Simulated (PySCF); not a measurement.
# Nd(NC)3: forces at shaken geometries

Aim: move all atoms of relaxed Nd(NC)3 at random and read energies and forces. The species was built from a template and needn't be a known compound.

Method: B3LYP, Nd lcecp-1-SVP with ECP49, N def2-SVP, C def2-SVP; scalar-relativistic core potentials, no spin–orbit coupling; program: PySCF 2.14.0.

4 further runs of the same task are left out: 2 for a known fault of the program, 2 that didn't finish.

### 1 The system as given

7 atoms, charge 0, spin multiplicity 1.

Bond lengths: Nd1–N2 2.276 Å, Nd1–N4 2.276 Å, Nd1–N6 2.276 Å, N2–C3 1.189 Å, N4–C5 1.189 Å, N6–C7 1.189 Å. Angles: N2–Nd1–N4 120.0°, N2–Nd1–N6 120.0°, N4–Nd1–N6 120.0°, Nd1–N2–C3 180.0°, Nd1–N4–C5 180.0°, Nd1–N6–C7 180.0°.

Coordinates:

```xyz
7

Nd    0.0000    0.0000    0.0000
N     2.2760    0.0000    0.0000
C     3.4647    0.0000    0.0000
N    -1.1380    1.9711    0.0000
C    -1.7323    3.0005    0.0000
N    -1.1380   -1.9710    0.0000
C    -1.7324   -3.0005    0.0000
```

Formal oxidation states: Nd +3. Each metal's 3 4f electrons lie in its core potential, so multiplicities, spins and levels count the valence alone. An earlier session relaxed this geometry at B3LYP, Nd lcecp-1-SVP with ECP49, N def2-SVP, C def2-SVP (singlet, point group D3h).

Its energy there is -312.309126 Eh.

### 2 Atoms moved at random, σ = 0.06 Å

run.py (the lines that set the calculation)

```python
mol = gto.M(atom='''
Nd    -0.04477     0.02047     0.02199
N      2.32144    -0.05802     0.01383
C      3.43635     0.06160     0.00849
N     -1.05733     1.95824     0.00816
C     -1.77254     2.94159     0.03615
N     -1.06268    -1.90787    -0.07036
C     -1.82048    -3.01601    -0.01827''',
    basis={'Nd': 'lcecp-1-SVP', 'N': 'def2-SVP', 'C': 'def2-SVP'},
    ecp={'Nd': 'lcecp-1-SVP'},
    charge=0, spin=0)
mf = dft.RKS(mol, xc='B3LYP')
mf.grids.atom_grid = (50, 194)  # f atoms: unpruned, at least (60, 302)
mf = mf.density_fit()  # fitting sets: Nd AutoAux, N def2-universal-JKFIT, C def2-universal-JKFIT
mf.conv_tol = 1e-08; mf.max_cycle = 55
mf.kernel(dm0)  # dm0: the density of the relaxed state
```

Launch:

```bash
> OMP_NUM_THREADS=2 python run.py
```

What it wrote:

```text
init E= -312.166282365827
  HOMO = -0.307782455467139  LUMO = -0.179313976705149  gap/eV = 3.49581
cycle= 1 E= -312.230467072829  delta_E= -0.0642  |g|= 0.334  |ddm|= 0.613
  HOMO = -0.283331453761409  LUMO = -0.120268773673239  gap/eV = 4.43716
cycle= 2 E= -312.061778811565  delta_E= 0.169  |g|= 0.919  |ddm|= 0.852
  HOMO = -0.28501881545737  LUMO = -0.135496107770606  gap/eV = 4.06872
cycle= 3 E= -312.254377178484  delta_E= -0.193  |g|= 0.115  |ddm|= 0.623
  HOMO = -0.280404700179956  LUMO = -0.131569835600882  gap/eV = 4.05000
cycle= 4 E= -312.258396043133  delta_E= -0.00402  |g|= 0.0294  |ddm|= 0.132
  HOMO = -0.278702063225994  LUMO = -0.133803509075424  gap/eV = 3.94289
cycle= 5 E= -312.25855640845  delta_E= -0.00016  |g|= 0.016  |ddm|= 0.0312
  HOMO = -0.279987128614581  LUMO = -0.13451747602144  gap/eV = 3.95843
cycle= 6 E= -312.258615138501  delta_E= -5.87e-05  |g|= 0.00264  |ddm|= 0.0144
  HOMO = -0.280104176095124  LUMO = -0.134116607882838  gap/eV = 3.97252
cycle= 7 E= -312.258616311188  delta_E= -1.17e-06  |g|= 0.00199  |ddm|= 0.0043
  HOMO = -0.279940420187417  LUMO = -0.13416049166112  gap/eV = 3.96687
cycle= 8 E= -312.258617253102  delta_E= -9.42e-07  |g|= 0.000504  |ddm|= 0.00175
  HOMO = -0.27989813393016  LUMO = -0.13417546808469  gap/eV = 3.96532
cycle= 9 E= -312.258617309558  delta_E= -5.65e-08  |g|= 0.000113  |ddm|= 0.000478
  HOMO = -0.279921459528158  LUMO = -0.134173860261312  gap/eV = 3.96599
cycle= 10 E= -312.25861731357  delta_E= -4.01e-09  |g|= 1.39e-05  |ddm|= 0.000139
  HOMO = -0.279919328359043  LUMO = -0.134173596002288  gap/eV = 3.96594
Extra cycle  E= -312.258617313484  delta_E= 8.54e-11  |g|= 2.44e-05  |ddm|= 3.36e-05
converged SCF energy = -312.258617313484
```

It took 4.4 s on 2 threads of Intel Xeon 6975P-C (Granite Rapids), shared host.

Result: E = -312.258617 Eh (+1.374 eV from the relaxed state), HOMO -7.62 eV, LUMO -3.65 eV, Mulliken charge on Nd1 +1.27 e, largest force component 9.271 eV/Å. 

```csv
atom,Fx,Fy,Fz (eV/Å)
Nd1,2.302,-0.327,0.065
N2,-9.271,-0.788,0.042
C3,8.534,0.871,-0.039
N4,-2.329,3.221,0.047
C5,1.504,-1.996,-0.063
N6,-6.261,-9.016,0.340
C7,5.522,8.035,-0.391
```

### 3 Atoms moved at random, σ = 0.03 Å

run.py (the lines that set the calculation)

```python
mol = gto.M(atom='''
Nd     0.04897     0.01989     0.00160
N      2.24912    -0.00100     0.01425
C      3.44256    -0.02019    -0.02843
N     -1.13007     1.95948    -0.00492
C     -1.72958     3.05812    -0.02747
N     -1.12923    -1.98047     0.01928
C     -1.75177    -3.03583     0.02569''',
    basis={'Nd': 'lcecp-1-SVP', 'N': 'def2-SVP', 'C': 'def2-SVP'},
    ecp={'Nd': 'lcecp-1-SVP'},
    charge=0, spin=0)
mf = dft.RKS(mol, xc='B3LYP')
mf.grids.atom_grid = (50, 194)  # f atoms: unpruned, at least (60, 302)
mf = mf.density_fit()  # fitting sets: Nd AutoAux, N def2-universal-JKFIT, C def2-universal-JKFIT
mf.conv_tol = 1e-08; mf.max_cycle = 55
mf.kernel(dm0)  # dm0: the density of the relaxed state
```

Launch:

```bash
> OMP_NUM_THREADS=2 python run.py
```

What it wrote:

```text
init E= -312.22564492664
  HOMO = -0.328428931760091  LUMO = -0.167608968096816  gap/eV = 4.37613
cycle= 1 E= -312.292049719569  delta_E= -0.0664  |g|= 0.146  |ddm|= 0.29
  HOMO = -0.300310412496542  LUMO = -0.129189422546524  gap/eV = 4.65644
cycle= 2 E= -312.268979414726  delta_E= 0.0231  |g|= 0.356  |ddm|= 0.372
  HOMO = -0.300513778382215  LUMO = -0.137319874436136  gap/eV = 4.44073
cycle= 3 E= -312.29738580227  delta_E= -0.0284  |g|= 0.0376  |ddm|= 0.24
  HOMO = -0.305196026475088  LUMO = -0.136242058373586  gap/eV = 4.59747
cycle= 4 E= -312.297817431769  delta_E= -0.000432  |g|= 0.00809  |ddm|= 0.046
  HOMO = -0.305241757978169  LUMO = -0.137448212344125  gap/eV = 4.56589
cycle= 5 E= -312.297835481687  delta_E= -1.8e-05  |g|= 0.00312  |ddm|= 0.0107
  HOMO = -0.305139661956186  LUMO = -0.137444353811595  gap/eV = 4.56322
cycle= 6 E= -312.297837336281  delta_E= -1.85e-06  |g|= 0.00133  |ddm|= 0.00287
  HOMO = -0.305229938688878  LUMO = -0.137369349337336  gap/eV = 4.56772
cycle= 7 E= -312.297837741128  delta_E= -4.05e-07  |g|= 0.000344  |ddm|= 0.00133
  HOMO = -0.305221601254688  LUMO = -0.137385676157066  gap/eV = 4.56705
cycle= 8 E= -312.29783777578  delta_E= -3.47e-08  |g|= 7.68e-05  |ddm|= 0.000428
  HOMO = -0.305225966710317  LUMO = -0.137379543675463  gap/eV = 4.56733
cycle= 9 E= -312.297837777503  delta_E= -1.72e-09  |g|= 2.91e-05  |ddm|= 0.000104
  HOMO = -0.305223897829526  LUMO = -0.137382555697872  gap/eV = 4.56720
Extra cycle  E= -312.29783777678  delta_E= 7.23e-10  |g|= 6.39e-05  |ddm|= 7.31e-05
converged SCF energy = -312.29783777678
```

Wall time 4.5 s (2 threads of Intel Xeon 6975P-C (Granite Rapids), shared host).

Result: E = -312.297838 Eh (+0.307 eV from the relaxed state), HOMO -8.31 eV, LUMO -3.74 eV, Mulliken charge on Nd1 +1.30 e, largest force component 4.813 eV/Å. 

```
atom      Fx      Fy  Fz (eV/Å)
 Nd1  -1.503  -0.528      0.002
  N2   1.617   0.022     -0.024
  C3  -0.462   0.007      0.026
  N4  -2.516   4.813     -0.101
  C5   2.569  -4.734      0.100
  N6  -1.483  -2.598      0.015
  C7   1.778   3.017     -0.018
```

### 4 Atoms moved at random, σ = 0.15 Å

run.py (the lines that set the calculation)

```python
mol = gto.M(atom='''
Nd     0.23750    -0.12611    -0.04228
N      2.23109    -0.06376    -0.22507
C      3.44746     0.16587     0.22910
N     -1.11136     2.12908     0.04188
C     -1.77497     2.88429    -0.40243
N     -1.26887    -2.12776     0.20444
C     -1.76085    -2.86162     0.19436''',
    basis={'Nd': 'lcecp-1-SVP', 'N': 'def2-SVP', 'C': 'def2-SVP'},
    ecp={'Nd': 'lcecp-1-SVP'},
    charge=0, spin=0)
mf = dft.RKS(mol, xc='B3LYP')
mf.grids.atom_grid = (50, 194)  # f atoms: unpruned, at least (60, 302)
mf = mf.density_fit()  # fitting sets: Nd AutoAux, N def2-universal-JKFIT, C def2-universal-JKFIT
mf.conv_tol = 1e-08; mf.max_cycle = 55
mf.kernel(dm0)  # dm0: the density of the relaxed state
```

Launch:

```bash
> OMP_NUM_THREADS=2 python run.py
```

What it wrote:

```text
init E= -311.696617091161
  HOMO = -0.267760902238396  LUMO = -0.264394117706033  gap/eV = 0.09161
cycle= 1 E= -310.31382430644  delta_E= 1.38  |g|= 1.46  |ddm|= 2.79
  HOMO = -0.127158948284883  LUMO = -0.120845265269883  gap/eV = 0.17180
cycle= 2 E= -284.221586322973  delta_E= 26.1  |g|= 5.68  |ddm|= 45.7
  HOMO = -0.177728817278165  LUMO = -0.098310949463734  gap/eV = 2.16107
cycle= 3 E= -311.414909385384  delta_E= -27.2  |g|= 1.26  |ddm|= 45.4
  HOMO = -0.231636877699438  LUMO = -0.115736923427354  gap/eV = 3.15380
cycle= 4 E= -311.708199916419  delta_E= -0.293  |g|= 0.68  |ddm|= 1.14
  HOMO = -0.237384171821278  LUMO = -0.12862896003899  gap/eV = 2.95938
cycle= 5 E= -311.794695472369  delta_E= -0.0865  |g|= 0.392  |ddm|= 0.563
  HOMO = -0.240118726541517  LUMO = -0.15059566435427  gap/eV = 2.43605
cycle= 6 E= -311.826856503616  delta_E= -0.0322  |g|= 0.293  |ddm|= 0.455
  HOMO = -0.236792662052085  LUMO = -0.16695387691011  gap/eV = 1.90041
cycle= 7 E= -311.846727964093  delta_E= -0.0199  |g|= 0.0615  |ddm|= 0.277
  HOMO = -0.230250575007609  LUMO = -0.163891887461499  gap/eV = 1.80571
cycle= 8 E= -311.847633949688  delta_E= -0.000906  |g|= 0.0411  |ddm|= 0.103
  HOMO = -0.232861538634618  LUMO = -0.163886222882235  gap/eV = 1.87691
cycle= 9 E= -311.848033604055  delta_E= -0.0004  |g|= 0.0117  |ddm|= 0.037
  HOMO = -0.231727657409417  LUMO = -0.164674767197234  gap/eV = 1.82460
cycle= 10 E= -311.848067664832  delta_E= -3.41e-05  |g|= 0.00214  |ddm|= 0.0149
  HOMO = -0.232361474372826  LUMO = -0.164666507720741  gap/eV = 1.84207
cycle= 11 E= -311.848069120923  delta_E= -1.46e-06  |g|= 0.000362  |ddm|= 0.00378
  HOMO = -0.232409802177585  LUMO = -0.16466418294203  gap/eV = 1.84345
cycle= 12 E= -311.848069210561  delta_E= -8.96e-08  |g|= 0.000126  |ddm|= 0.00167
  HOMO = -0.232427375189994  LUMO = -0.164655570931174  gap/eV = 1.84416
cycle= 13 E= -311.848069224919  delta_E= -1.44e-08  |g|= 5.37e-05  |ddm|= 0.000629
  HOMO = -0.232431944636657  LUMO = -0.164651385856381  gap/eV = 1.84440
cycle= 14 E= -311.848069227832  delta_E= -2.91e-09  |g|= 1.51e-05  |ddm|= 0.0003
  HOMO = -0.232439733349578  LUMO = -0.164652625442926  gap/eV = 1.84458
Extra cycle  E= -311.848069228172  delta_E= -3.39e-10  |g|= 1.4e-05  |ddm|= 0.000126
converged SCF energy = -311.848069228172
```

It took 5.2 s on 2 threads of Intel Xeon 6975P-C (Granite Rapids), shared host.

It gives: E = -311.848069 Eh (+12.546 eV from the relaxed state), HOMO -6.33 eV, LUMO -4.48 eV, Mulliken charge on Nd1 +1.30 e, largest force component 77.094 eV/Å. The gap is small, and the closed shell wasn't tested for a lower spin-broken solution.

| atom | Fx | Fy | Fz (eV/Å) |
| --- | --- | --- | --- |
| Nd1 | -7.600 | 0.789 | 0.649 |
| N2 | 12.576 | 1.468 | 2.543 |
| C3 | -7.464 | -1.440 | -2.912 |
| N4 | 8.690 | -10.349 | 4.790 |
| C5 | -7.391 | 8.476 | -4.898 |
| N6 | 52.224 | 77.094 | 0.829 |
| C7 | -51.035 | -76.038 | -1.001 |

### 5 Results

| σ (Å) | energy rise (eV) | harmonic estimate −½ F·u (eV) | largest force component (eV/Å) |
| --- | --- | --- | --- |
| 0.06 | 1.374 | 1.258 | 9.27 |
| 0.03 | 0.307 | 0.296 | 4.81 |
| 0.15 | 12.546 | 15.943 | 77.09 |

Every displacement raises the energy. For a harmonic well the rise equals −½ F·u; the two differ by at most 27 % here (a move with σ = 0.15 Å), from anharmonicity, the grid and the small forces left at the relaxed point. These are double-zeta-type bases without diffuse functions. Spin–orbit coupling is left out.
